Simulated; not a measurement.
## CH7BClPSi, SMILES CB(Cl)P[SiH3]: vertical energies of changing the electron count, step by step

With the Python package of the program (0.2.0).

Interactive session:
```pycon
>>> import dft as az
>>> def total_energy(molecule, charge=0, unpaired=0):
...     calc = molecule.calculation().basis(gaussian="def2-SVPD").functional("r2scan0")
...     if charge:
...         calc = calc.charge(charge)
...     if unpaired:
...         calc = calc.spin("collinear", total=unpaired)
...     return calc.run().report["free_energy_ev"]
...
>>> molecule = (
...     az.Crystal.molecule()
...     .atom("C", (1.5094, 1.0266, 0.57))
...     .atom("B", (1.0886, -0.4059, 0.0295))
...     .atom("Cl", (1.7219, -1.9207, 0.8693))
...     .atom("P", (-0.0738, -0.5668, -1.5059))
...     .atom("Si", (-1.9072, -0.1263, -0.3562))
...     .atom("H", (1.1675, 1.1387, 1.6193))
...     .atom("H", (1.0462, 1.8204, -0.0517))
...     .atom("H", (2.6134, 1.1271, 0.529))
...     .atom("H", (-0.2253, -2.0076, -1.3994))
...     .atom("H", (-1.9439, -0.9633, 0.8525))
...     .atom("H", (-3.0859, -0.4146, -1.1864))
...     .atom("H", (-1.9111, 1.2925, 0.0301))
... )
>>> # total-energy differences at one geometry
>>> parent = total_energy(molecule, 0, 0)
>>> cation = total_energy(molecule, 1, 1)
>>> print(f"E(N)   = {parent:.5f} eV")
E(N)   = -31503.95114 eV
>>> print(f"E(N-1) = {cation:.5f} eV  (1 unpaired)")
E(N-1) = -31494.48772 eV  (1 unpaired)
>>> print(f"vertical ionisation energy {cation - parent:.3f} eV")
vertical ionisation energy 9.463 eV
>>> anion = total_energy(molecule, -1, 1)
>>> print(f"E(N+1) = {anion:.5f} eV  (1 unpaired)")
E(N+1) = -31504.20194 eV  (1 unpaired)
>>> print(f"vertical electron affinity {parent - anion:.3f} eV" + ("" if anion < parent else " (unbound in this basis)"))
vertical electron affinity 0.251 eV
>>> print(f"fundamental gap IP - EA = {cation + anion - 2 * parent:.3f} eV")
fundamental gap IP - EA = 9.213 eV
```

At this unrelaxed geometry removing an electron costs 9.46 eV and adding one releases 0.25 eV.

Total energies depend on the basis set; only differences at equal settings carry meaning. The geometry is a force-field or estimated start, not a minimum of this method, and the basis set is short of its limit. All parts are taken at fixed geometry, without zero-point energy. At an unrelaxed start these energies can be a whole eV from those at the minimum, and a small affinity can change sign. Run time: 3 min on 1 thread of Arm Neoverse N1 (shared host), peak memory 0.75 GiB.
